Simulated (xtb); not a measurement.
**C2H6BFSi (SMILES C=CB(F)[SiH3]) at GFN2-xTB**

Aim: the energy change on altering one bond length of C2H6BFSi at GFN2-xTB, from 2 runs. 

Program for the calculation: xtb 6.7.1.

17 further runs of the same task are left out: 17 set aside as unsound or not needed.

### Step 1. The molecule

C2H6BFSi: 11 atoms, total charge 0, spin state singlet. As SMILES, `C=CB(F)[SiH3]`. The coordinates come from a GFN2-xTB relaxation. This is one conformer, not always the lowest.

Bond lengths: C1–C2 1.332 Å, C2–B3 1.557 Å, B3–F4 1.330 Å, B3–Si5 1.979 Å, C1–H6 1.079 Å, C1–H7 1.079 Å, C2–H8 1.086 Å, Si5–H9 1.472 Å, Si5–H10 1.467 Å, Si5–H11 1.472 Å. Some angles: C1–C2–B3 123.8°, C2–B3–F4 115.6°, C2–B3–Si5 125.2°, F4–B3–Si5 119.2°, C1–C2–H8 117.6°, B3–C2–H8 118.5°, C2–C1–H6 122.9°, C2–C1–H7 121.1°, B3–Si5–H9 112.5°, B3–Si5–H10 114.2°.

### Step 2. Energy and gradient at GFN2-xTB

xtb.inp

```
$chrg 0
$spin 0
$end
```

struc.tmol

```
$coord
     -2.865183852896      0.536682219394      1.926481297750  c
     -1.662883400626     -1.607722295048      1.386435365854  c
      0.755002278572     -1.754308350535     -0.282835309073  b
      1.700413361461     -4.058224647156     -0.624252128009  f
      2.453733783782      1.171403430133     -1.877461802077  si
     -4.540615034990      0.604334414655      3.087510131459  h
     -2.201776599585      2.326781982729      1.208744418356  h
     -2.422628891770     -3.347479754423      2.165588344299  h
      3.292885566683      3.060638225966     -0.016799665248  h
      4.707137701092      0.513854327808     -3.353583569806  h
      0.783933985540      2.554059343738     -3.619808186243  h
$end
```

The run is started by

```
$ xtb struc.tmol --grad --input xtb.inp --json | tee xtb.out
```

The program printed:

```text
* xtb version 6.7.1
   ID    Z sym.   atoms
    1    6 c      1, 2
    2    5 b      3
    3    9 f      4
    4   14 si     5
    5    1 h      6-11

           -------------------------------------------------
          |                Calculation Setup                |
           -------------------------------------------------

          program call               : xtb struc.tmol --grad --input xtb.inp --json
          coordinate file            : struc.tmol
          omp threads                :                     1

           -------------------------------------------------
          |                 G F N 2 - x T B                 |
           -------------------------------------------------

      * Hamiltonian:
        H0-scaling (s, p, d)           1.850000    2.230000    2.230000
        zeta-weighting                 0.500000
      * Dispersion:
        s8                             2.700000
        a1                             0.520000
        a2                             5.000000
        s9                             5.000000
      * Repulsion:
        kExp                           1.500000    1.000000
        rExp                           1.000000
      * Coulomb:
        alpha                          2.000000
        third order                    shell-resolved
        anisotropic                    true
        a3                             3.000000
        a5                             4.000000
        cn-shift                       1.200000
        cn-exp                         4.000000
        max-rad                        5.000000

          ...................................................
          :                      SETUP                      :
          :.................................................:
          :  # basis functions                  32          :
          :  # atomic orbitals                  31          :
          :  # shells                           17          :
          :  # electrons                        28          :
          :  max. iterations                   250          :
          :  Hamiltonian                  GFN2-xTB          :
          :  restarted?                      false          :
          :  GBSA solvation                  false          :
          :  PC potential                    false          :
          :  electronic temp.          300.0000000     K    :
          :  accuracy                    1.0000000          :
          :  -> integral cutoff          0.2500000E+02      :
          :  -> integral neglect         0.1000000E-07      :
          :  -> SCF convergence          0.1000000E-05 Eh   :
          :  -> wf. convergence          0.1000000E-03 e    :
          :  Broyden damping             0.4000000          :
          :  net charge                          0          :
          :  unpaired electrons                  0          :
          ...................................................

 iter      E             dE          RMSdq      gap      omega  full diag
   1    -15.0123182 -0.150123E+02  0.704E+00    2.80       0.0  T
   2    -15.1477418 -0.135424E+00  0.529E+00    2.23       1.0  T
   3    -15.1689835 -0.212417E-01  0.262E+00    2.44       1.0  T
   4    -15.1598130  0.917048E-02  0.228E+00    2.36       1.0  T
   5    -15.1819888 -0.221758E-01  0.129E+00    2.35       1.0  T
   6    -15.1859945 -0.400570E-02  0.459E-01    2.48       1.0  T
   7    -15.1870528 -0.105826E-02  0.129E-01    2.44       1.0  T
   8    -15.1870670 -0.142461E-04  0.623E-02    2.44       1.0  T
   9    -15.1870775 -0.104878E-04  0.228E-02    2.44       1.3  T
  10    -15.1870795 -0.200091E-05  0.801E-03    2.44       3.8  T
  11    -15.1870798 -0.225160E-06  0.141E-03    2.44      21.4  T
  12    -15.1870798  0.476702E-08  0.112E-03    2.44      27.0  T
  13    -15.1870798 -0.739263E-08  0.182E-04    2.44     166.1  T
  14    -15.1870798 -0.473399E-10  0.850E-05    2.44     354.8  T

   *** convergence criteria satisfied after 14 iterations ***

         #    Occupation            Energy/Eh            Energy/eV
      -------------------------------------------------------------
         1        2.0000           -0.8035890             -21.8668
       ...           ...                  ...                  ...
         8        2.0000           -0.5087334             -13.8433
         9        2.0000           -0.4678697             -12.7314
        10        2.0000           -0.4402679             -11.9803
        11        2.0000           -0.4339600             -11.8087
        12        2.0000           -0.4226104             -11.4998
        13        2.0000           -0.4208279             -11.4513
        14        2.0000           -0.3768559             -10.2548 (HOMO)
        15                         -0.2871347              -7.8133 (LUMO)
        16                         -0.1997671              -5.4359
        17                         -0.1811356              -4.9290
        18                         -0.1490682              -4.0564
        19                         -0.1441695              -3.9231
       ...                                ...                  ...
        31                          0.7609834              20.7074
      -------------------------------------------------------------
                  HL-Gap            0.0897212 Eh            2.4414 eV
             Fermi-level           -0.3319953 Eh           -9.0341 eV

 SCC (total)                   0 d,  0 h,  0 min,  0.008 sec
 SCC setup                      ...        0 min,  0.000 sec (  0.956%)
 Dispersion                     ...        0 min,  0.000 sec (  0.626%)
 classical contributions        ...        0 min,  0.000 sec (  0.215%)
 integral evaluation            ...        0 min,  0.001 sec ( 12.167%)
 iterations                     ...        0 min,  0.005 sec ( 56.718%)
 molecular gradient             ...        0 min,  0.002 sec ( 27.974%)
 printout                       ...        0 min,  0.000 sec (  1.213%)

         :::::::::::::::::::::::::::::::::::::::::::::::::::::
         ::                     SUMMARY                     ::
         :::::::::::::::::::::::::::::::::::::::::::::::::::::
         :: total energy             -15.022940454874 Eh    ::
         :: gradient norm              0.000264148408 Eh/a0 ::
         :: HOMO-LUMO gap              2.441437382800 eV    ::
         ::.................................................::
         :: SCC energy               -15.187072328634 Eh    ::
         :: -> isotropic ES            0.038616824124 Eh    ::
         :: -> anisotropic ES          0.003798071921 Eh    ::
         :: -> anisotropic XC          0.005580326503 Eh    ::
         :: -> dispersion             -0.006043573984 Eh    ::
         :: repulsion energy           0.164131873760 Eh    ::
         :: add. restraining           0.000000000000 Eh    ::
         :: total charge              -0.000000000000 e     ::
         :::::::::::::::::::::::::::::::::::::::::::::::::::::

           -------------------------------------------------
          |                Property Printout                |
           -------------------------------------------------

    * Orbital Energies and Occupations

         #    Occupation            Energy/Eh            Energy/eV
      -------------------------------------------------------------
         1        2.0000           -0.8035890             -21.8668
         2        2.0000           -0.7099756             -19.3194
         3        2.0000           -0.6227134             -16.9449
         4        2.0000           -0.5637423             -15.3402
         5        2.0000           -0.5335591             -14.5189
         6        2.0000           -0.5178897             -14.0925
         7        2.0000           -0.5118955             -13.9294
         8        2.0000           -0.5087334             -13.8433
         9        2.0000           -0.4678697             -12.7314
        10        2.0000           -0.4402679             -11.9803
        11        2.0000           -0.4339600             -11.8087
        12        2.0000           -0.4226104             -11.4998
        13        2.0000           -0.4208279             -11.4513
        14        2.0000           -0.3768559             -10.2548 (HOMO)
        15                         -0.2871347              -7.8133 (LUMO)
        16                         -0.1997671              -5.4359
        17                         -0.1811356              -4.9290
        18                         -0.1490682              -4.0564
        19                         -0.1441695              -3.9231
        20                         -0.0871601              -2.3717
        21                         -0.0447173              -1.2168
        22                          0.1423267               3.8729
        23                          0.1489168               4.0522
        24                          0.2315700               6.3013
        25                          0.3761224              10.2348
       ...                                ...                  ...
        31                          0.7609834              20.7074
      -------------------------------------------------------------
                  HL-Gap            0.0897212 Eh            2.4414 eV
             Fermi-level           -0.3319953 Eh           -9.0341 eV

     #   Z          covCN         q      C6AA      α(0)
     1   6 c        2.835    -0.069    29.704     8.931
     2   6 c        2.808    -0.120    31.024     9.125
     3   5 b        2.559     0.292    17.978     7.262
     4   9 f        0.723    -0.276    12.055     4.100
     5  14 si       3.684     0.381   100.253    19.182
     6   1 h        0.926     0.050     2.325     2.384
     7   1 h        0.926     0.045     2.379     2.412
     8   1 h        0.925     0.043     2.415     2.430
     9   1 h        0.916    -0.118     6.224     3.902
    10   1 h        0.917    -0.111     5.968     3.821
    11   1 h        0.916    -0.117     6.221     3.901

 Mol. C6AA /au·bohr⁶  :       1637.229531
 Mol. C8AA /au·bohr⁸  :      50669.420943
 Mol. α(0) /au        :         67.450766

Wiberg/Mayer (AO) data.
largest (>0.10) Wiberg bond orders for each atom

 ---------------------------------------------------------------------------
     #   Z sym  total        # sym  WBO       # sym  WBO       # sym  WBO
 ---------------------------------------------------------------------------
     1   6 c    3.985 --     2 c    1.924     6 h    0.976     7 h    0.975
     2   6 c    3.969 --     1 c    1.924     3 b    1.061     8 h    0.966
     3   5 b    3.259 --     4 f    1.120     2 c    1.061     5 si   0.873
     4   9 f    1.169 --     3 b    1.120
     5  14 si   3.579 --    10 h    0.904     9 h    0.897    11 h    0.897
                             3 b    0.873
     6   1 h    0.998 --     1 c    0.976
     7   1 h    0.998 --     1 c    0.975
     8   1 h    0.998 --     2 c    0.966
     9   1 h    0.986 --     5 si   0.897
    10   1 h    0.988 --     5 si   0.904
    11   1 h    0.986 --     5 si   0.897
 ---------------------------------------------------------------------------

Topologies differ in total number of bonds
Writing topology from bond orders to xtbtopo.mol

molecular dipole:
                 x           y           z       tot (Debye)
 q only:       -0.348       0.484       0.176
   full:       -0.550       0.100       0.371       1.705
molecular quadrupole (traceless):
                xx          xy          yy          xz          yz          zz
 q only:        1.392       1.025      -3.191       0.277      -0.000       1.799
  q+dip:        1.645      -0.053      -2.904      -0.406       0.575       1.260
   full:        1.433       0.267      -3.615       1.087       0.730       2.182

           -------------------------------------------------
          | TOTAL ENERGY              -15.022940454874 Eh   |
          | GRADIENT NORM               0.000264148408 Eh/α |
          | HOMO-LUMO GAP               2.441437382800 eV   |
           -------------------------------------------------

------------------------------------------------------------------------
------------------------------------------------------------------------
 total:
 * wall-time:     0 d,  0 h,  0 min,  0.018 sec
 *  cpu-time:     0 d,  0 h,  0 min,  0.018 sec
 * ratio c/w:     0.999 speedup
 SCF:
 * wall-time:     0 d,  0 h,  0 min,  0.008 sec
 *  cpu-time:     0 d,  0 h,  0 min,  0.008 sec
 * ratio c/w:     1.000 speedup
```

Standard error:

```text
normal termination of xtb
```

Wall time 0.042 s (1 thread of Intel Xeon Platinum 8259CL at 2.50GHz (Skylake/Cascade Lake), shared host).

(Continued in part 2 of 2.)
